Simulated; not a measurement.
# Ca2BeF6: from a guess to a relaxed structure, part 2 of 2

Where does this trial cell of Ca2BeF6 go when cell and atoms are let free?

DFT PBE, scalar-relativistic, plane waves, PAW. The steps go on from the part before.

**4. A loose first relaxation**

Input file input.yaml:

```yaml
crystal:
  lattice:
    - [0.0, 4.07206204, 4.07206204]
    - [4.07206204, 0.0, 4.07206204]
    - [4.07206204, 4.07206204, 0.0]
  atoms:
    - { symbol: Ca, position: [0.25, 0.25, 0.25] }
    - { symbol: Ca, position: [0.75, 0.75, 0.75] }
    - { symbol: Be, position: [0.5, 0.5, 0.5] }
    - { symbol: F, position: [0.13466645, 0.86533355, 0.86533355], spin: 1.0 }
    - { symbol: F, position: [0.86533355, 0.13466645, 0.13466645], spin: 1.0 }
    - { symbol: F, position: [0.86533355, 0.13466645, 0.86533355], spin: 1.0 }
    - { symbol: F, position: [0.13466645, 0.86533355, 0.13466645], spin: 1.0 }
    - { symbol: F, position: [0.86533355, 0.86533355, 0.13466645], spin: 1.0 }
    - { symbol: F, position: [0.13466645, 0.13466645, 0.86533355], spin: 1.0 }
basis:
  ecutwfc: 420
kpoints:
  mp_grid: { grid: [4, 4, 4] }
hamiltonian:
  xc: pbe
scf:
  occupations: { method: gaussian, width: 0.1 }
  lower_state_search: "off"
output:
  forces: true
  stress: true
  eigenvalues: true
  populations: true
magnetization:
  spin_polarized: true
relax:
  adjacent_minimum: "off"
  f_tol: 0.04
  max_steps: 70
  cell: { stress_tol: 0.4 }
```

The run is started by

```console
dft run input.yaml --threads 1 --pin off --max-ram 2048MiB --backend cpu --events-out ev --progress --plain --runs-dir out
```

The program printed:

```text
Warning: RAYON_NUM_THREADS=1 ignored (pool sized by the plan → 1); use --threads N
Engine: dft, aarch64-unknown-linux-gnu
Pseudopotentials: kind: paw
Pseudopotential: Ca, paw, valence charge 10, recommended cutoff 420 eV (normal), Ca.paw
Pseudopotential: Be, paw, valence charge 2, recommended cutoff 420 eV (normal), Be.paw
Pseudopotential: F, paw, valence charge 7, recommended cutoff 420 eV (normal), F.paw
Functional definition: PBE
  parameter kappa = 0.804
  parameter beta = 0.06672455060314922
  exchange = pbe_x(kappa = kappa, mu = beta*pi^2/3)
  correlation = pbe_c(beta = beta)
Crystal: 9 atoms, lattice volume = 135.043 Å³
Basis set: ecut = 420 eV, 2685 PW (Γ), exchange–correlation on 80×80×80 points (8 copies of the dense FFT grid, shifted against one another)
Bands: 44, of which v1, the nominal top of the filled ones, is band 32 counted from 1 (31 counted from 0)
Symmetry: 48 space group operations
Space group: Fm-3m (ITA 225), of the structure as read, at distance tolerance 5.1e-5 Å
Magnetic group: BNS 225.116 (UNI 1618), of the structure as read, at distance tolerance 5.1e-5 Å
k-points: 8 of 64
Non-local potential: Ca, projectors of the file, l = 0: 3, l = 1: 2, l = 2: 2
Non-local potential: Be, projectors of the file, l = 0: 2, l = 1: 2, l = 2: 1
Non-local potential: F, projectors of the file, l = 0: 2, l = 1: 2, l = 2: 1
PAW form: soft (Blöchl's): semilocal exchange-correlation on the pseudo side does not see the compensation charge
PAW one-centre angular grid: Ca, 110 points (default); XC on 64 Gauss nodes
PAW one-centre angular grid: Be, 110 points (default); XC on 64 Gauss nodes
PAW one-centre angular grid: F, 110 points (default); XC on 64 Gauss nodes
Initial density: superposition of atomic densities (chi_scale 0.1, normalization cell, long waves kept (reshape's long-wave potential 0.14 eV rms))
Starting moments: Σ|m| = 6 μB on 6 of 9 sites
Initial wavefunctions: pseudopotential atomic-orbital guess
Functional: x = pbe(κ = 0.804, μ = 0.2195149727645171), c = pbe(β = 0.06672455060314922)
SCF iter   1: F=—  HF=-8671.567193 eV  |F-HF|=—  |Δ(HF+E_count)|=         —  Δρ=4.43e-1 (↑4.43e-1 ↓3.35e-1)  dr2=1.79e3  dr2_m=6.56e0  M=0.320 μB ∫|m|=0.921 μB  β_m=0.30  ethr=3.10e-3  ⟨swp⟩=14.8  Hψ=5189  notcnv=0  defer=1
preconditioner: auto → Resta (q_TF=auto, 2.409 Å⁻¹)  ε∞=7.3  [insulator: Δε(μ)=0.197 eV  Ē_g=8.623 eV  σ=0.100 eV  W_gap=0.54  n_scr=26 (ndim 8)  ℏωp=21.7 eV  f_vac=0.000  D(μ)=4.53/eV (n_scr^D=26)  ε∞_Penn≈7.3]
spin=Collinear: Resta preconditioning applied to the charge; magnetization (m = ρ↑ − ρ↓) channel mixes plain (no charge-response kernel on spin).
SCF iter   2: F=—  HF=-8570.953398 eV  |F-HF|=—  |Δ(HF+E_count)|=    1.01e2  Δρ=2.37e-1 (↑1.46e-1 ↓2.37e-1)  dr2=1.50e2  dr2_m=3.78e0  M=0.000 μB ∫|m|=0.570 μB  β_m=0.30  ethr=3.10e-3  ⟨swp⟩=5.9  Hψ=3103  notcnv=0  defer=110
SCF iter   3: F=—  HF=-8545.196994 eV  |F-HF|=—  |Δ(HF+E_count)|=    2.58e1  Δρ=7.66e-2 (↑7.66e-2 ↓7.62e-2)  dr2=2.18e1  dr2_m=1.26e-1  M=2.000 μB ∫|m|=2.357 μB  β_m=1.00  ethr=3.10e-3  ⟨swp⟩=4.0  Hψ=1582  notcnv=0  defer=126
SCF iter   4: F=—  HF=-8539.899871 eV  |F-HF|=—  |Δ(HF+E_count)|=    5.30e0  Δρ=3.68e-2 (↑3.68e-2 ↓2.74e-2)  dr2=6.32e0  dr2_m=9.48e-2  M=2.143 μB ∫|m|=2.819 μB  β_m=1.00  ethr=3.10e-3  ⟨swp⟩=6.2  Hψ=1923  notcnv=0  defer=74
SCF iter   5: F=—  HF=-8537.411744 eV  |F-HF|=—  |Δ(HF+E_count)|=    2.49e0  Δρ=2.84e-2 (↑2.13e-2 ↓2.84e-2)  dr2=4.18e0  dr2_m=2.27e-2  M=1.984 μB ∫|m|=2.397 μB  β_m=0.30  ethr=3.10e-3  ⟨swp⟩=4.9  Hψ=1749  notcnv=0  defer=79
SCF iter   6: F=—  HF=-8536.855087 eV  |F-HF|=—  |Δ(HF+E_count)|=   5.57e-1  Δρ=6.33e-3 (↑6.33e-3 ↓6.24e-3)  dr2=1.70e-1  dr2_m=3.37e-3  M=2.124 μB ∫|m|=2.764 μB  β_m=1.00  ethr=3.10e-3  ⟨swp⟩=2.5  Hψ=1178  notcnv=0  defer=85
SCF iter   7: F=—  HF=-8536.828797 eV  |F-HF|=—  |Δ(HF+E_count)|=   2.63e-2  Δρ=2.21e-3 (↑2.21e-3 ↓2.21e-3)  dr2=6.04e-2  dr2_m=2.89e-4  M=2.125 μB ∫|m|=2.801 μB  β_m=1.00  ethr=2.66e-4  ⟨swp⟩=2.3  Hψ=843  notcnv=0  defer=81
SCF iter   8: F=—  HF=-8536.819600 eV  |F-HF|=—  |Δ(HF+E_count)|=   9.20e-3  Δρ=1.81e-3 (↑1.49e-3 ↓1.81e-3)  dr2=1.13e-2  dr2_m=6.15e-5  M=2.124 μB ∫|m|=2.814 μB  β_m=0.30  ethr=9.44e-5  ⟨swp⟩=3.4  Hψ=1115  notcnv=0  defer=81
Mixer restart at iter 8: flushing history
spin-set hold released at iteration 8 (site moments contracting): the magnetisation degrees of freedom join the quasi-Newton model from the next iteration; the mixer history was flushed
SCF iter   9: F=—  HF=-8536.821233 eV  |F-HF|=—  |Δ(HF+E_count)|=   1.63e-3  Δρ=8.96e-4 (↑8.88e-4 ↓8.96e-4)  dr2=2.69e-3  dr2_m=2.01e-5  M=2.124 μB ∫|m|=2.807 μB  β_m=0.44  ethr=1.77e-5  ⟨swp⟩=1.4  Hψ=675  notcnv=0  defer=81
SCF iter  10: F=—  HF=-8536.823374 eV  |F-HF|=—  |Δ(HF+E_count)|=   2.14e-3  Δρ=6.11e-4 (↑5.29e-4 ↓6.11e-4)  dr2=1.70e-3  dr2_m=3.13e-5  M=2.124 μB ∫|m|=2.814 μB  β_m=0.60  ethr=4.21e-6  ⟨swp⟩=2.2  Hψ=951  notcnv=0  defer=81
SCF iter  11: F=—  HF=-8536.824242 eV  |F-HF|=—  |Δ(HF+E_count)|=   8.68e-4  Δρ=1.91e-4 (↑1.45e-4 ↓1.91e-4)  dr2=1.16e-4  dr2_m=1.19e-5  M=2.124 μB ∫|m|=2.815 μB  β_m=0.80  ethr=2.65e-6  ⟨swp⟩=2.9  Hψ=1086  notcnv=0  defer=81
SCF iter  12: F=—  HF=-8536.824279 eV  |F-HF|=—  |Δ(HF+E_count)|=   3.63e-5  Δρ=3.77e-5 (↑3.71e-5 ↓3.77e-5)  dr2=1.26e-5  dr2_m=4.99e-8  M=2.124 μB ∫|m|=2.815 μB  β_m=0.90  ethr=1.81e-7  ⟨swp⟩=2.1  Hψ=766  notcnv=0  defer=81
SCF iter  13: F=—  HF=-8536.824236 eV  |F-HF|=—  |Δ(HF+E_count)|=   4.25e-5  Δρ=9.05e-6 (↑6.56e-6 ↓9.05e-6)  dr2=9.60e-8  dr2_m=5.40e-8  M=2.124 μB ∫|m|=2.815 μB  β_m=0.95  ethr=1.96e-8  ⟨swp⟩=2.1  Hψ=845  notcnv=0  defer=81
iter 14 did not close the SCF: its close was put off until two iterations running show no level that it waits for move by more than its bar (scf_convergence_deferred on its scf_iter line)
SCF iter  14: F=-8536.824236 eV  HF=-8536.824236 eV  |F-HF|=3.29e-9  |Δ(HF+E_count)|=   1.10e-7  Δρ=1.32e-6 (↑1.05e-6 ↓1.32e-6)  dr2=2.59e-9  dr2_m=7.47e-10  M=2.124 μB ∫|m|=2.815 μB  β_m=0.97  ethr=1.50e-10  ⟨swp⟩=9.4  Hψ=3512  notcnv=0
iter 15 did not close the SCF: its close was put off until two iterations running show no level that it waits for move by more than its bar (scf_convergence_deferred on its scf_iter line)
SCF iter  15: F=-8536.824236 eV  HF=-8536.824236 eV  |F-HF|=4.55e-11  |Δ(HF+E_count)|=   3.87e-9  Δρ=4.52e-7 (↑2.03e-7 ↓4.52e-7)  dr2=2.66e-10  dr2_m=9.81e-11  M=2.124 μB ∫|m|=2.815 μB  β_m=0.99  ethr=4.04e-12  ⟨swp⟩=1.0  Hψ=1752  notcnv=0
SCF iter  16: F=-8536.824236 eV  HF=-8536.824236 eV  |F-HF|=1.82e-12  |Δ(HF+E_count)|=  2.11e-10  Δρ=9.81e-8 (↑6.95e-8 ↓9.81e-8)  dr2=6.62e-12  dr2_m=7.42e-12  M=2.124 μB ∫|m|=2.815 μB  ethr=1.00e-12  ⟨swp⟩=1.0  Hψ=1488  notcnv=0
SCF 1 converged in 16 iterations: F = -8536.824236 eV  dr2 = 6.62e-12
relax step   1: F+E_penalty+E_count = -8536.82423625 eV  Δ(F+E_penalty+E_count) = +0.000e0 eV  max|allowed force component| = 3.305e1 eV/Å  Δτ_max = 0.0000 Å  P = +75.997 GPa  Ω = 135.043 Å³  (16 SCF iters, accepted)
[... from here on, the SCF cycles and remarks between the steps are left out ...]
relax step   2: F+E_penalty+E_count = -8561.70854251 eV  Δ(F+E_penalty+E_count) = -2.488e1 eV  max|allowed force component| = 1.490e1 eV/Å  Δτ_max = 0.1925 Å  P = +23.412 GPa  Ω = 132.295 Å³  energy of the carried Pulay correction = +7.368e-3 eV  (11 SCF iters, dr2 threshold 9.00e-7 eV, accepted)
relax step   3: F+E_penalty+E_count = -8573.74873625 eV  Δ(F+E_penalty+E_count) = -1.204e1 eV  max|allowed force component| = 1.011e1 eV/Å  Δτ_max = 0.1914 Å  P = +8.813 GPa  Ω = 114.395 Å³  energy of the carried Pulay correction = +5.934e-2 eV  (9 SCF iters, dr2 threshold 9.00e-7 eV, accepted)
relax step   4: F+E_penalty+E_count = -8582.50708916 eV  Δ(F+E_penalty+E_count) = -8.758e0 eV  max|allowed force component| = 6.669e0 eV/Å  Δτ_max = 0.1946 Å  P = -0.457 GPa  Ω = 103.074 Å³  energy of the carried Pulay correction = +9.627e-2 eV  (8 SCF iters, dr2 threshold 9.00e-7 eV, accepted)
relax step   5: F+E_penalty+E_count = -8588.25240504 eV  Δ(F+E_penalty+E_count) = -5.745e0 eV  max|allowed force component| = 4.074e0 eV/Å  Δτ_max = 0.1948 Å  P = -0.372 GPa  Ω = 93.769 Å³  energy of the carried Pulay correction = +1.294e-1 eV  (8 SCF iters, dr2 threshold 9.00e-7 eV, accepted)
relax step   6: F+E_penalty+E_count = -8590.77245859 eV  Δ(F+E_penalty+E_count) = -2.520e0 eV  max|allowed force component| = 8.988e-1 eV/Å  Δτ_max = 0.1950 Å  P = +10.761 GPa  Ω = 86.718 Å³  energy of the carried Pulay correction = +1.563e-1 eV  (8 SCF iters, dr2 threshold 9.00e-7 eV, accepted)
relax step   7: F+E_penalty+E_count = -8591.11458693 eV  Δ(F+E_penalty+E_count) = -3.421e-1 eV  max|allowed force component| = 3.064e-1 eV/Å  Δτ_max = 0.0435 Å  P = +6.278 GPa  Ω = 90.991 Å³  energy of the carried Pulay correction = +1.398e-1 eV  (7 SCF iters, dr2 threshold 9.00e-7 eV, accepted)
relax step   8: F+E_penalty+E_count = -8591.23166764 eV  Δ(F+E_penalty+E_count) = -1.171e-1 eV  max|allowed force component| = 4.842e-2 eV/Å  Δτ_max = 0.0317 Å  P = +3.165 GPa  Ω = 94.789 Å³  energy of the carried Pulay correction = +1.256e-1 eV  (7 SCF iters, dr2 threshold 9.00e-7 eV, accepted)
relax step   9: F+E_penalty+E_count = -8591.24887642 eV  Δ(F+E_penalty+E_count) = -1.721e-2 eV  max|allowed force component| = 1.155e-1 eV/Å  Δτ_max = 0.0026 Å  P = -0.351 GPa  Ω = 98.255 Å³  energy of the carried Pulay correction = +1.131e-1 eV  (7 SCF iters, dr2 threshold 9.00e-7 eV, accepted)
relax step  10: F+E_penalty+E_count = -8591.25084709 eV  Δ(F+E_penalty+E_count) = -1.971e-3 eV  max|allowed force component| = 1.243e-2 eV/Å  Δτ_max = 0.0075 Å  P = +0.007 GPa  Ω = 98.281 Å³  energy of the carried Pulay correction = +1.130e-1 eV  (5 SCF iters, dr2 threshold 8.33e-7 eV, accepted)
relax step  11: F+E_penalty+E_count = -8591.22400424 eV  Δ(F+E_penalty+E_count) = +2.684e-2 eV  max|allowed force component| = 9.620e-3 eV/Å  Δτ_max = 0.0000 Å  P = -0.548 GPa  Ω = 98.281 Å³  stress off target by 5.48e-1 GPa  SCF on the basis re-selected at this cell (its energy is not comparable with the rows above)  (5 SCF iters)
relax step  12: F+E_penalty+E_count = -8591.22841239 eV  Δ(F+E_penalty+E_count) = -4.408e-3 eV  max|allowed force component| = 3.852e-4 eV/Å  Δτ_max = 0.0031 Å  P = +0.061 GPa  Ω = 97.559 Å³  energy of the carried Pulay correction = +3.225e-3 eV  (6 SCF iters, dr2 threshold 7.52e-7 eV, accepted)
relax step  13: F+E_penalty+E_count = -8591.22590666 eV  Δ(F+E_penalty+E_count) = +2.506e-3 eV  max|allowed force component| = 8.560e-4 eV/Å  Δτ_max = 0.0000 Å  P = +0.001 GPa  Ω = 97.559 Å³  stress off target by 1.35e-3 GPa  SCF on the basis re-selected at this cell (its energy is not comparable with the rows above)  (4 SCF iters)
basis re-selected at this cell: Δ(F+E_penalty+E_count) = +2.506e-3 eV, ΔP = -0.060 GPa vs the last step (what re-selecting the basis moved, of the pressure what is left beyond the Pulay correction that the steps carried, after the strain that the cell walked since its last selection, with what the two solves' SCF thresholds leave and, on support functions, any second-order correction that the steps lacked; it is no measure of the basis error at this ecutwfc). This SCF's stress stands 1.35e-3 GPa from its target on what of the cell is left free (relax.cell.stress_tol is 4.00e-1 GPa) and its largest allowed force component is 8.56e-4 eV/Å (relax.f_tol is 4.00e-2 eV/Å): within both
SCF converged after 4 iterations
Magnetization: 0.0000 μB (32.0000 up, 32.0000 down)
Absolute magnetization: 0.0000 μB (∫|ρ↑−ρ↓|, with the PAW one-centre terms)
Spin contamination: 0.0000 ħ² per cell (⟨S²⟩ above its minimum at these occupations)
Per-site moments (μB) at R_I (Å): [(-3.696443655473274e-9, 1.06654226827243), (-3.696443639051886e-9, 1.06654226827243), (1.7182321234345456e-9, 0.7124430226084039), (1.3142243842436393e-8, 0.7124430226084039), (1.3142243871052433e-8, 0.7124430226084045), (1.3142243862911151e-8, 0.7124430226084039), (1.3142243838432674e-8, 0.7124430226084045), (1.3142243827087112e-8, 0.7124430226084039), (1.3142243835677381e-8, 0.7124430226084044)]
Free energy (F): -8591.225907 eV
Harris-Foulkes:  -8591.225907 eV  (|F-HF|=2.16e-10)
Internal energy: -8591.225907 eV  (E = F + TS)
E sigma→0 (E₀):  -8591.225907 eV
Fermi energy:    7.804263 eV
--- Per-component energies (eV) ---
  E_band       = -387.673991
  E_kinetic    = 1820.904554
  E_local      = -4284.056089  (includes V_loc(G=0)·N_el)
  E_nonlocal   = 570.294177
  E_hartree    = 1507.401546
  E_xc         = -777.257903
  E_vxc        = -982.484411  (∫ρ·V_xc dr)
  E_paw        = -2979.562837  (= ΣΔE_a)
  E_vpaw       = -527.146933  (= ΣTr[D̂ρ^β])
  E_aug_tail   = 0.012197  (compensation charges beyond the density's cutoff)
  E_ewald      = -4448.961552
  E_smearing   = -0.000000  (= −TS)
  E_closure    = -0.000000  (closes the sum)
  Σ components = -8591.225907   (vs F -8591.225907, Δ=0.00e0)
--- Forces (eV/Å), atoms counted from 1 ---
  atom   1  Ca    -0.00000000    -0.00000000    -0.00000000
  atom   2  Ca     0.00000000     0.00000000     0.00000000
  atom   3  Be    -0.00000000    -0.00000000    -0.00000000
  atom   4  F     -0.00085602     0.00000000     0.00000000
  atom   5  F      0.00085602     0.00000000    -0.00000000
  atom   6  F      0.00000000    -0.00085602    -0.00000000
  atom   7  F     -0.00000000     0.00085602     0.00000000
  atom   8  F      0.00000000     0.00000000    -0.00085602
  atom   9  F     -0.00000000     0.00000000     0.00085602
  max |Σ_I F_I| component: 4.70e-18 eV/Å
--- Stress (GPa, compression-positive) ---
        0.001354       0.000000      -0.000000
       -0.000000       0.001354      -0.000000
       -0.000000       0.000000       0.001354
  P = ⅓ Tr σ = 0.0014 GPa (0.014 kbar)
--- Band table (eV; the first three rows and the last of 16) ---
  k-point 0 ↑: bands = ["-32.9737", "-32.9339", "-16.6393", "-15.6788", "-15.6788", "-15.6788", "-15.1380", "-15.1380", "-14.0154", "-14.0154", "-14.0154", "-13.8876", "-13.8876", "-13.8876", "-0.0164", "1.0965", "1.0965", "1.0965", "1.5623", "1.5623", "1.5623", "3.4550", "3.4550", "3.4550", "4.1956", "4.1956", "4.1956", "4.2155", "4.2155", "4.4195", "4.4195", "4.4195", "11.1884", "11.1884", "11.9851", "12.3904", "12.3904", "12.3904", "12.9445", "12.9445", "12.9445", "13.8099", "13.8099", "17.5309"]
[... 3 lines left out ...]
--- Relaxed structure (11 steps of the walk, 11 accepted, 2 SCFs on fresh bases) ---
  F+E_penalty+E_count = -8591.22590666 eV   max|allowed force component| = 8.560e-4 eV/Å   (the final SCF, on the basis selected at the relaxed cell)
  cell:  # Å, volume = 97.5588 Å³
    - [7.730635453561966e-34, 3.653806585097768, 3.653806585097768]
    - [3.653806585097768, 4.370873124565061e-34, 3.653806585097768]
    - [3.653806585097768, 3.653806585097768, -5.186929499111682e-34]
  atoms:
    - { symbol: Ca, position: [0.25000000000000006, 0.25000000000000006, 0.25000000000000006] }
    - { symbol: Ca, position: [0.7500000000000001, 0.7500000000000001, 0.7500000000000001] }
    - { symbol: Be, position: [0.5000000000000001, 0.5000000000000001, 0.5000000000000001] }
    - { symbol: F, position: [0.2636527057415955, 0.7363472942584047, 0.7363472942584047] }
    - { symbol: F, position: [0.7363472942584048, 0.26365270574159533, 0.2636527057415953] }
    - { symbol: F, position: [0.7363472942584047, 0.2636527057415955, 0.7363472942584047] }
    - { symbol: F, position: [0.26365270574159533, 0.7363472942584048, 0.2636527057415953] }
    - { symbol: F, position: [0.7363472942584047, 0.7363472942584047, 0.2636527057415955] }
    - { symbol: F, position: [0.26365270574159533, 0.26365270574159533, 0.7363472942584048] }
--- Löwdin populations: 9 sites ---
  site symbol       q [e]    m [muB]
     0     Ca      8.2734    -0.0000
     1     Ca      8.2734    -0.0000
     2     Be      0.4109    -0.0000
     3      F      7.7385     0.0000
     4      F      7.7385     0.0000
     5      F      7.7385     0.0000
     6      F      7.7385     0.0000
     7      F      7.7385     0.0000
     8      F      7.7385     0.0000
  spilling = 0.009553 (of n_electrons = 64.000000)
```

Wall time 73 s (1 thread of Arm Neoverse V2, shared host); peak memory 0.43 GiB.

Relaxation path:

| step | energy from step 1 (eV/cell) | largest force component (eV/Å) | pressure (GPa) | volume (Å³) |
| --- | --- | --- | --- | --- |
| 1 | 0.0000 | 33.0506 | 76.00 | 135.04 |
| 2 | -24.8843 | 14.9035 | 23.41 | 132.30 |
| 3 | -36.9245 | 10.1128 | 8.81 | 114.40 |
| 4 | -45.6829 | 6.6691 | -0.46 | 103.07 |
| 5 | -51.4282 | 4.0736 | -0.37 | 93.77 |
| 6 | -53.9482 | 0.8988 | 10.76 | 86.72 |
| 7 | -54.2904 | 0.3064 | 6.28 | 90.99 |
| 8 | -54.4074 | 0.0484 | 3.16 | 94.79 |
| 9 | -54.4246 | 0.1155 | -0.35 | 98.26 |
| 10 | -54.4266 | 0.0124 | 0.01 | 98.28 |
| 11 | -54.3998 | 0.0096 | -0.55 | 98.28 |
| 12 | -54.4042 | 0.0004 | 0.06 | 97.56 |
| 13 | -54.4017 | 0.0009 | 0.00 | 97.56 |

Step 1 is the start. Steps 11, 13 each repeat the geometry before them on a plane-wave basis chosen anew, so the energy can jump there without any move.

Lengths and angles in the start's conventional setting:

|  | before | after | change |
| --- | --- | --- | --- |
| a (Å) | 8.144 | 7.308 | -10.3 % |
| b (Å) | 8.144 | 7.308 | -10.3 % |
| c (Å) | 8.144 | 7.308 | -10.3 % |
| volume (Å³/atom) | 15.00 | 10.84 | -27.8 % |
| shortest distance (Å) | 1.551 | 1.727 | +11.4 % |
| space group (0.01 Å) | Fm-3m | Fm-3m | same |

Forces and stress were held to the start's 48 operations: a distortion of lower symmetry was not tested.

Per atom:

```
atom  Löwdin electrons
 Ca1              8.27
 Ca2              8.27
 Be3              0.41
  F4              7.74
  F5              7.74
  F6              7.74
  F7              7.74
  F8              7.74
  F9              7.74
```

The Löwdin counts miss 0.61 of the 64 electrons, which the atomic orbitals do not span, so they are no charges.

**5. Final relaxation**

The end of the coarse run is made exact in the group found at a tolerance of 0.06 Å and reduced to its primitive cell. The moments had died out, so spin is switched off.

Input file input.yaml:

```yaml
crystal:
  lattice:
    - [0.0, 3.6538065851, 3.6538065851]
    - [3.6538065851, 0.0, 3.6538065851]
    - [3.6538065851, 3.6538065851, 0.0]
  atoms:
    - { symbol: Ca, position: [0.25, 0.25, 0.25] }
    - { symbol: Ca, position: [0.75, 0.75, 0.75] }
    - { symbol: Be, position: [0.5, 0.5, 0.5] }
    - { symbol: F, position: [0.2636527057, 0.7363472943, 0.7363472943] }
    - { symbol: F, position: [0.7363472943, 0.2636527057, 0.2636527057] }
    - { symbol: F, position: [0.7363472943, 0.2636527057, 0.7363472943] }
    - { symbol: F, position: [0.2636527057, 0.7363472943, 0.2636527057] }
    - { symbol: F, position: [0.7363472943, 0.7363472943, 0.2636527057] }
    - { symbol: F, position: [0.2636527057, 0.2636527057, 0.7363472943] }
basis:
  ecutwfc: 420
kpoints:
  mp_grid: { grid: [6, 6, 6] }
hamiltonian:
  xc: pbe
scf:
  occupations: { method: gaussian, width: 0.02 }
output:
  forces: true
  stress: true
  eigenvalues: true
relax:
  adjacent_minimum: "off"
  f_tol: 0.01
  max_steps: 80
  cell: { stress_tol: 0.05 }
```

The run is started by

```console
dft run input.yaml --threads 1 --pin off --max-ram 2048MiB --backend cpu --events-out ev --progress --plain --runs-dir out
```

The program printed, shortened:

```text
Warning: RAYON_NUM_THREADS=1 ignored (pool sized by the plan → 1); use --threads N
[...]
[... 5 set-up lines as earlier in the session ...]
[...]
Crystal: 9 atoms, lattice volume = 97.559 Å³
[...]
    - { symbol: Ca, position: [0.25, 0.25, 0.25] }
    - { symbol: Ca, position: [0.75, 0.75, 0.75] }
    - { symbol: Be, position: [0.5, 0.5, 0.5] }
    - { symbol: F, position: [0.2636527057, 0.7363472943, 0.7363472943] }
    - { symbol: F, position: [0.7363472943, 0.2636527057, 0.2636527057] }
    - { symbol: F, position: [0.7363472943, 0.2636527057, 0.7363472943] }
    - { symbol: F, position: [0.2636527057, 0.7363472943, 0.2636527057] }
    - { symbol: F, position: [0.7363472943, 0.7363472943, 0.2636527057] }
    - { symbol: F, position: [0.2636527057, 0.2636527057, 0.7363472943] }
```

It took 7.7 s on 1 thread of Arm Neoverse V2, shared host; peak memory 0.36 GiB.

Relaxation path:

| step | energy from step 1 (eV/cell) | largest force component (eV/Å) | pressure (GPa) | volume (Å³) |
| --- | --- | --- | --- | --- |
| 1 | 0.0000 | 0.0007 | 0.00 | 97.56 |
| 2 | 0.0000 | 0.0007 | 0.00 | 97.56 |

Step 1 is the start. Step 2 repeats the geometry before it on a plane-wave basis chosen anew for that cell, so its energy need not be comparable with the rows above.

Lengths and angles in the start's conventional setting:

|  | before | after | change |
| --- | --- | --- | --- |
| a (Å) | 7.308 | 7.308 | 0.0 % |
| b (Å) | 7.308 | 7.308 | 0.0 % |
| c (Å) | 7.308 | 7.308 | 0.0 % |
| volume (Å³/atom) | 10.84 | 10.84 | 0.0 % |
| shortest distance (Å) | 1.727 | 1.727 | 0.0 % |
| space group (0.01 Å) | Fm-3m | Fm-3m | same |

Forces and stress were held to the start's 48 operations: a distortion of lower symmetry was not tested.

**6. Summary of results**

This closing draws on all 2 parts. Changes of volume or cell count from the first structure of part 1.

| quantity | value |
| --- | --- |
| symmetry at the end (tolerance 0.02 Å) | space group Fm-3m (No. 225) |
| conventional cell | a = 7.308 Å, b = 7.308 Å, c = 7.308 Å, α = 90.00°, β = 90.00°, γ = 90.00° |
| volume | 10.84 Å³/atom |
| energy over the elements (uncorrected; H, N, O, F and Cl as molecules) | -3.46 eV/atom |
| gap on the mesh | 6.77 eV |

In words: The space group Fm-3m (No. 225) is kept, and the volume per atom shrinks by 27.8 % from the first guess. A negative formation energy is needed for stability but isn't enough; other structures and compounds were not set against it here. No finished test with a distortion of lower symmetry is shown, so the end may be a saddle point. Where forces pass 15 eV/Å atoms stand far too close, the PAW spheres overlap strongly and those numbers are rough. Other magnetic orders were not searched.
